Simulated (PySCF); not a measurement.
# m-xylene (C8H10): runs on many settings

Aim: see how m-xylene (C8H10) (`Cc1cccc(C)c1`) answers to the choice of functional, basis, grid and SCF options, and what happens with inputs that are wrong on purpose.

Computed with PySCF 2.14.0, with density-fitted response routines of our own, on a single molecule, in the gas phase or a continuum. Atoms are numbered from 0 throughout.

## (1) The starting structure

18 atoms, charge 0, multiplicity 1; geometry from: GFN2-xTB.

Bonds of the start (Å): C0–C1 1.50, C1–C2 1.39, C2–C3 1.38, C3–C4 1.38, C4–C5 1.39, C5–C6 1.50, C5–C7 1.39, C7–C1 1.39, C0–H8 1.09, C0–H9 1.09, C0–H10 1.09, C2–H11 1.08, C3–H12 1.08, C4–H13 1.08, C6–H14 1.09, C6–H15 1.09, C6–H16 1.09, C7–H17 1.08.

## (2) Shielding tensors: B97-2/pcSseg-0 in water

Job settings and geometry (Å):

```
{"job": {"kind": "nmr", "xc": "B97-2", "basis": "pcSseg-0", "solvent": "water", "pop": false}, "charge": 0, "multiplicity": 1}
C     -2.415818    -1.105977     0.047797
C     -1.191965    -0.245528    -0.048522
C     -1.301471     1.110037    -0.329965
C     -0.170331     1.902470    -0.403082
C      1.080678     1.351561    -0.193455
C      1.213290     0.000024     0.097437
C      2.567617    -0.605470     0.313580
C      0.069627    -0.783668     0.164089
H     -3.210856    -0.720004    -0.586246
H     -2.781465    -1.120380     1.075330
H     -2.195748    -2.129971    -0.245554
H     -2.277267     1.545417    -0.491500
H     -0.264204     2.955944    -0.624645
H      1.962051     1.973916    -0.255702
H      2.513134    -1.443470     1.004728
H      2.968055    -0.973638    -0.631609
H      3.261816     0.132949     0.708005
H      0.164099    -1.837892     0.387659
```

Method: GIAO B97-2/pcSseg-0 NMR shielding, non-relativistic, IEF-PCM water.

Started as:

```
OMP_NUM_THREADS=1 python probes_run.py task.json out
```

This one command runs all jobs of the session in turn.

Standard output:

```text
coarse grid: 14888 points
cycle   1  E = -310.1124816795  dE =  1.078e+00  |g| = 2.995e-01  |ddm| = 4.565e+00
cycle   2  E = -310.1198837876  dE = -7.402e-03  |g| = 2.600e-01  |ddm| = 6.254e-01
cycle   3  E = -310.1374501207  dE = -1.757e-02  |g| = 2.151e-02  |ddm| = 3.109e-01
cycle   4  E = -310.1375096047  dE = -5.948e-05  |g| = 1.458e-02  |ddm| = 4.074e-02
cycle   5  E = -310.1375632284  dE = -5.362e-05  |g| = 2.375e-03  |ddm| = 2.103e-02
cycle   6  E = -310.1375647013  dE = -1.473e-06  |g| = 4.949e-04  |ddm| = 3.478e-03
final grid: 143384 points
cycle   7  E = -310.0978472072  dE = -2.654e-05  |g| = 1.118e-03  |ddm| = 3.935e-02
cycle   8  E = -310.0978472647  dE = -5.751e-08  |g| = 1.118e-03  |ddm| = 3.585e-03
cycle   9  E = -310.0978475891  dE = -3.244e-07  |g| = 1.896e-04  |ddm| = 1.516e-03
cycle  10  E = -310.0978475960  dE = -6.842e-09  |g| = 1.119e-04  |ddm| = 4.294e-04
cycle  11  E = -310.0978475994  dE = -3.472e-09  |g| = 1.419e-05  |ddm| = 1.674e-04
cycle  12  E = -310.0978475995  dE = -4.707e-11  |g| = 2.657e-06  |ddm| = 1.888e-05
converged SCF energy = -310.0978475995

GIAO shielding tensors (ppm)
atom      isotropic    diamagn.    paramagn.     s11        s22        s33       span
  0 C      168.862     240.413     -71.551    147.378    163.324    195.884     48.506
  1 C       51.515     270.327    -218.813    -52.889     18.829    188.604    241.493
  2 C       60.796     260.097    -199.301    -41.534     48.540    175.382    216.916
  3 C       58.889     261.282    -202.392    -50.805     40.879    186.595    237.400
  4 C       60.792     260.097    -199.305    -41.526     48.554    175.349    216.876
  5 C       51.494     270.341    -218.847    -52.962     18.847    188.598    241.560
  6 C      168.891     240.408     -71.518    147.419    163.335    195.917     48.498
  7 C       56.907     258.733    -201.826    -41.395     51.706    160.410    201.805
  8 H       30.800      28.755       2.044     25.615     30.214     36.570     10.955
  9 H       30.434      27.614       2.820     26.982     27.483     36.838      9.856
 10 H       30.785      28.275       2.510     25.521     30.447     36.388     10.868
 11 H       26.204      32.004      -5.801     22.988     26.419     29.204      6.216
 12 H       26.004      30.374      -4.371     23.178     27.108     27.725      4.547
 13 H       26.204      31.999      -5.795     22.985     26.425     29.201      6.216
 14 H       30.786      28.278       2.509     25.522     30.447     36.390     10.869
 15 H       30.439      27.616       2.823     26.985     27.490     36.842      9.858
 16 H       30.806      28.761       2.046     25.616     30.226     36.577     10.961
 17 H       26.137      33.859      -7.722     22.331     25.267     30.814      8.483
```

Wall time 6.7 s (1 thread of AMD EPYC 9R14, shared host); peak memory 0.6 GiB.

No reference compound was run at this level, so shieldings alone are listed. Atoms listed in one row are averaged.

```tsv
atoms	environment	σ (ppm)
C1, C5	substituted aromatic carbon	51.5
C7	aromatic CH	56.9
C3	aromatic CH	58.9
C2, C4	aromatic CH	60.8
C0, C6	methyl carbon on an aromatic ring	168.9
H12	hydrogen on an aromatic CH	26.00
H17	hydrogen on an aromatic CH	26.14
H11, H13	hydrogen on an aromatic CH	26.20
H8, H9, H10, H14, H15, H16	hydrogen on a methyl carbon on an aromatic ring	30.68
```

Ring of atoms C1, C2, C3, C4, C5, C7: NICS(0) -8.4, NICS(1) -11.5, NICS(1)zz -26.3 ppm (means of both faces).

## (3) Spin-spin couplings: PBE0/6-31G*

Settings changed since step 2:

```diff
@@ -1,2 +1,2 @@
-{"job": {"kind": "nmr", "xc": "B97-2", "basis": "pcSseg-0", "solvent": "water", "pop": false}, "charge": 0, "multiplicity": 1}
+{"job": {"kind": "j", "xc": "PBE0", "basis": "6-31G*"}, "charge": 0, "multiplicity": 1}
 C     -2.415818    -1.105977     0.047797
```

Level: PBE0/6-31G* indirect spin-spin coupling, non-relativistic, gas phase.

Standard output:

```text
coarse grid: 14888 points
cycle   1  E = -310.5141345094  dE =  1.230e+00  |g| = 4.350e-01  |ddm| = 4.057e+00
cycle   2  E = -310.5218122093  dE = -7.678e-03  |g| = 4.128e-01  |ddm| = 1.013e+00
cycle   3  E = -310.5689706998  dE = -4.716e-02  |g| = 1.623e-02  |ddm| = 5.388e-01
cycle   4  E = -310.5690069934  dE = -3.629e-05  |g| = 1.128e-02  |ddm| = 3.096e-02
cycle   5  E = -310.5690362050  dE = -2.921e-05  |g| = 2.413e-03  |ddm| = 1.301e-02
cycle   6  E = -310.5690375601  dE = -1.355e-06  |g| = 4.981e-04  |ddm| = 2.269e-03
final grid: 143384 points
cycle   7  E = -310.4974533329  dE = -3.681e-05  |g| = 8.269e-03  |ddm| = 3.455e-02
cycle   8  E = -310.4974550620  dE = -1.729e-06  |g| = 8.077e-03  |ddm| = 1.923e-02
cycle   9  E = -310.4974730572  dE = -1.800e-05  |g| = 3.403e-04  |ddm| = 9.704e-03
cycle  10  E = -310.4974730758  dE = -1.862e-08  |g| = 1.875e-04  |ddm| = 4.652e-04
cycle  11  E = -310.4974730844  dE = -8.600e-09  |g| = 4.791e-05  |ddm| = 2.303e-04
cycle  12  E = -310.4974730849  dE = -4.975e-10  |g| = 2.560e-05  |ddm| = 8.183e-05
converged SCF energy = -310.4974730849

Indirect spin-spin couplings (Hz)
  i      j    bonds     total        FC       PSO       DSO        SD
  0 C    1 C    1     54.426    54.947    -0.755     0.234         -
  0 C    2 C    2      0.704     0.928    -0.217    -0.007         -
  0 C    3 C    3      4.064     4.065     0.070    -0.071         -
  0 C    4 C    4     -1.481    -1.421     0.005    -0.065         -
  0 C    5 C    3      3.845     3.840     0.066    -0.061         -
  0 C    7 C    2      0.678     0.900    -0.219    -0.003         -
  0 C    8 H    1    142.181   140.496     0.968     0.718         -
  0 C    9 H    1    140.373   138.659     1.001     0.713         -
  0 C   10 H    1    142.151   140.464     0.967     0.719         -
  0 C   11 H    3      4.292     4.289    -0.044     0.047         -
  0 C   12 H    4      0.255     0.345     0.216    -0.306         -
  0 C   13 H    5      0.575     0.693     0.202    -0.321         -
  0 C   15 H    5      0.377     0.426     0.115    -0.164         -
  0 C   16 H    5      0.158     0.232     0.155    -0.228         -
  0 C   17 H    3      4.373     4.362    -0.057     0.069         -
  1 C    2 C    1     87.870    93.396    -5.802     0.276         -
  1 C    3 C    2     -1.636    -1.631    -0.010     0.004         -
  1 C    4 C    3      8.148     7.827     0.306     0.015         -
  1 C    5 C    2     -1.516    -1.515    -0.020     0.020         -
  1 C    6 C    3      3.844     3.838     0.066    -0.061         -
  1 C    7 C    1     89.807    95.383    -5.859     0.283         -
  1 C    8 H    2     -5.940    -5.740    -0.155    -0.044         -
  1 C    9 H    2     -8.506    -8.536     0.043    -0.014         -
  1 C   10 H    2     -5.964    -5.772    -0.149    -0.044         -
  1 C   11 H    2     -2.560    -1.352    -0.992    -0.217         -
  1 C   12 H    3      6.828     7.115     0.168    -0.456         -
  1 C   13 H    4     -2.578    -2.439     0.256    -0.395         -
  1 C   14 H    4     -0.751    -0.677     0.105    -0.179         -
  1 C   15 H    4     -3.151    -3.046     0.103    -0.208         -
  1 C   17 H    2     -2.780    -1.571    -1.023    -0.186         -
  2 C    3 C    1     88.788    94.358    -5.810     0.239         -
  2 C    4 C    2     -2.592    -2.530    -0.054    -0.008         -
  2 C    5 C    3      8.154     7.832     0.307     0.015         -
  2 C    6 C    4     -1.481    -1.422     0.005    -0.065         -
  2 C    7 C    2     -1.477    -1.493     0.012     0.003         -
  2 C    8 H    3      4.785     4.948    -0.294     0.132         -
  2 C    9 H    3      4.094     4.262    -0.028    -0.140         -
  2 C   10 H    3      6.063     6.262     0.192    -0.391         -
  2 C   11 H    1    152.721   151.584     0.100     1.037         -
  2 C   12 H    2     -2.825    -1.614    -0.901    -0.310         -
  2 C   13 H    3      6.580     6.887     0.178    -0.485         -
  2 C   14 H    5      0.927     1.052     0.122    -0.247         -
  2 C   15 H    5      3.684     3.791     0.117    -0.225         -
  2 C   16 H    5      0.792     0.918     0.120    -0.246         -
  2 C   17 H    3      5.577     5.837     0.222    -0.483         -
  3 C    4 C    1     88.806    94.376    -5.810     0.239         -
  3 C    5 C    2     -1.631    -1.626    -0.009     0.004         -
  3 C    6 C    3      4.062     4.064     0.070    -0.071         -
  3 C    7 C    3      7.698     7.420     0.270     0.008         -
  3 C    8 H    4     -0.690    -0.604     0.130    -0.216         -
  3 C    9 H    4     -3.120    -3.002     0.126    -0.244         -
  3 C   11 H    2     -2.648    -1.428    -0.914    -0.306         -
  3 C   12 H    1    152.165   151.159     0.039     0.967         -
  3 C   13 H    2     -2.648    -1.429    -0.914    -0.306         -
  3 C   15 H    4     -3.117    -2.999     0.127    -0.245         -
  3 C   16 H    4     -0.680    -0.594     0.130    -0.216         -
  3 C   17 H    4     -2.239    -2.109     0.299    -0.429         -
  4 C    5 C    1     87.879    93.406    -5.802     0.276         -
  4 C    6 C    2      0.713     0.937    -0.217    -0.007         -
  4 C    7 C    2     -1.481    -1.496     0.012     0.003         -
  4 C    8 H    5      0.801     0.927     0.120    -0.247         -
  4 C    9 H    5      3.684     3.791     0.117    -0.225         -
  4 C   10 H    5      0.913     1.039     0.122    -0.247         -
  4 C   11 H    3      6.579     6.885     0.178    -0.485         -
  4 C   12 H    2     -2.827    -1.615    -0.901    -0.310         -
  4 C   13 H    1    152.663   151.525     0.101     1.037         -
  4 C   14 H    3      6.059     6.258     0.192    -0.390         -
  4 C   15 H    3      4.089     4.257    -0.027    -0.142         -
  4 C   16 H    3      4.781     4.943    -0.295     0.133         -
  4 C   17 H    3      5.572     5.832     0.222    -0.483         -
  5 C    6 C    1     54.447    54.968    -0.755     0.234         -
  5 C    7 C    1     89.721    95.298    -5.861     0.283         -
  5 C    9 H    4     -3.152    -3.046     0.103    -0.208         -
  5 C   10 H    4     -0.741    -0.666     0.105    -0.180         -
  5 C   11 H    4     -2.579    -2.440     0.256    -0.395         -
  5 C   12 H    3      6.832     7.119     0.168    -0.456         -
  5 C   13 H    2     -2.564    -1.356    -0.992    -0.217         -
  5 C   14 H    2     -5.980    -5.788    -0.148    -0.044         -
  5 C   15 H    2     -8.493    -8.521     0.044    -0.015         -
  5 C   16 H    2     -5.947    -5.747    -0.157    -0.043         -
  5 C   17 H    2     -2.794    -1.584    -1.024    -0.185         -
  6 C    7 C    2      0.677     0.898    -0.219    -0.003         -
  6 C    8 H    5      0.160     0.233     0.155    -0.228         -
  6 C    9 H    5      0.377     0.426     0.115    -0.164         -
  6 C   11 H    5      0.575     0.694     0.202    -0.321         -
  6 C   12 H    4      0.255     0.345     0.216    -0.306         -
  6 C   13 H    3      4.289     4.285    -0.044     0.047         -
  6 C   14 H    1    142.133   140.445     0.968     0.720         -
  6 C   15 H    1    140.416   138.703     1.000     0.713         -
  6 C   16 H    1    142.134   140.448     0.968     0.718         -
  6 C   17 H    3      4.375     4.363    -0.057     0.069         -
  7 C    8 H    3      6.104     6.300     0.187    -0.384         -
  7 C    9 H    3      4.158     4.325    -0.049    -0.118         -
  7 C   10 H    3      4.695     4.853    -0.300     0.142         -
  7 C   11 H    3      5.726     5.987     0.222    -0.484         -
  7 C   12 H    4     -2.811    -2.640     0.252    -0.423         -
  7 C   13 H    3      5.725     5.986     0.222    -0.484         -
  7 C   14 H    3      4.697     4.854    -0.299     0.142         -
  7 C   15 H    3      4.151     4.318    -0.050    -0.117         -
  7 C   16 H    3      6.113     6.309     0.188    -0.384         -
  7 C   17 H    1    150.607   149.428     0.065     1.113         -
  8 H    9 H    2    -19.007   -17.989     1.437    -2.455         -
  8 H   10 H    2    -16.142   -14.999     1.391    -2.534         -
  8 H   13 H    6     -0.869    -0.417     0.667    -1.119         -
  8 H   14 H    6     -0.421    -0.114     0.489    -0.797         -
  8 H   15 H    6     -0.693    -0.404     0.430    -0.719         -
  8 H   16 H    6     -0.380    -0.018     0.570    -0.931         -
  8 H   17 H    4     -0.912    -0.310     0.851    -1.453         -
  9 H   10 H    2    -19.060   -18.045     1.439    -2.454         -
  9 H   11 H    4     -1.996    -1.796     0.089    -0.289         -
  9 H   12 H    5      0.452     0.874     0.606    -1.028         -
  9 H   13 H    6     -2.103    -1.663     0.643    -1.083         -
  9 H   14 H    6     -0.519    -0.400     0.166    -0.285         -
  9 H   15 H    6     -1.622    -1.320     0.469    -0.772         -
  9 H   16 H    6     -0.689    -0.401     0.430    -0.719         -
  9 H   17 H    4     -1.976    -1.812     0.017    -0.181         -
 10 H   11 H    4     -0.969    -0.357     0.870    -1.482         -
 10 H   13 H    6     -0.911    -0.457     0.680    -1.134         -
 10 H   15 H    6     -0.515    -0.395     0.166    -0.286         -
 10 H   16 H    6     -0.419    -0.111     0.490    -0.797         -
 10 H   17 H    4     -0.156    -0.694    -1.054     1.592         -
 11 H   12 H    3      7.327     7.722    -0.088    -0.307         -
 11 H   14 H    6     -0.917    -0.463     0.679    -1.134         -
 11 H   15 H    6     -2.104    -1.663     0.643    -1.084         -
 11 H   16 H    6     -0.865    -0.413     0.667    -1.119         -
 11 H   17 H    4      0.458     1.250     1.100    -1.892         -
 12 H   13 H    3      7.338     7.733    -0.089    -0.305         -
 12 H   15 H    5      0.451     0.874     0.608    -1.030         -
 13 H   14 H    4     -0.973    -0.362     0.869    -1.480         -
 13 H   15 H    4     -1.994    -1.791     0.093    -0.296         -
 13 H   17 H    4      0.457     1.249     1.100    -1.892         -
 14 H   15 H    2    -19.093   -18.079     1.440    -2.454         -
 14 H   16 H    2    -16.154   -15.011     1.391    -2.534         -
 14 H   17 H    4     -0.160    -0.698    -1.054     1.592         -
 15 H   16 H    2    -18.984   -17.964     1.439    -2.459         -
 15 H   17 H    4     -1.973    -1.811     0.013    -0.175         -
 16 H   17 H    4     -0.907    -0.304     0.852    -1.455         -
```

Wall time 14 s (1 thread of AMD EPYC 9R14, shared host); peak memory 0.81 GiB.

The basis is not made for couplings: without tight functions at the nuclei these values are rough.

Beyond four bonds or across contacts, the largest of 1 Hz or more: C4–H9 3.7 Hz, C2–H15 3.7 Hz, H11–H15 -2.1 Hz, H9–H13 -2.1 Hz.

A choice of the couplings up to four bonds, sorted by the number of bonds, with means over like pairs; isotopes 13C, 1H:

```tsv
pair	bonds	J (Hz)	Fermi contact (Hz)	dihedral (°)
C2–H11	1	152.7	151.6	–
C3–H12	1	152.2	151.2	–
C7–H17	1	150.6	149.4	–
C0–H8	1	141.6	139.9	–
C1–C7	1	89.8	95.3	–
C2–C3	1	88.8	94.4	–
C1–C2	1	87.9	93.4	–
C0–C1	1	54.4	55.0	–
H8–H9	2	-18.1	-17.0	–
C1–H8	2	-6.8	-6.7	–
C2–H12	2	-2.8	-1.6	–
C1–H17	2	-2.8	-1.6	–
C3–H11	2	-2.6	-1.4	–
C2–C4	2	-2.6	-2.5	–
C1–H11	2	-2.6	-1.4	–
C1–C3	2	-1.6	-1.6	–
C1–C5	2	-1.5	-1.5	–
C1–C4	3	8.2	7.8	–
C3–C7	3	7.7	7.4	–
H11–H12	3	7.3	7.7	0
C1–H12	3	6.8	7.1	180
C2–H13	3	6.6	6.9	180
C7–H11	3	5.7	6.0	-180
C2–H17	3	5.6	5.8	180
C7–H8	3	5.0	5.2	–
C2–H8	3	5.0	5.2	–
C7–H12	4	-2.8	-2.6	–
C1–H13	4	-2.6	-2.4	–
C3–H17	4	-2.2	-2.1	–
C0–C4	4	-1.5	-1.4	–
C1–H14	4	-1.3	-1.2	–
C3–H8	4	-1.3	-1.2	–
H8–H17	4	-1.0	-0.9	–
```

The spin-dipole term was not solved, so all couplings lack that part.

(Continued in part 2 of 2.)
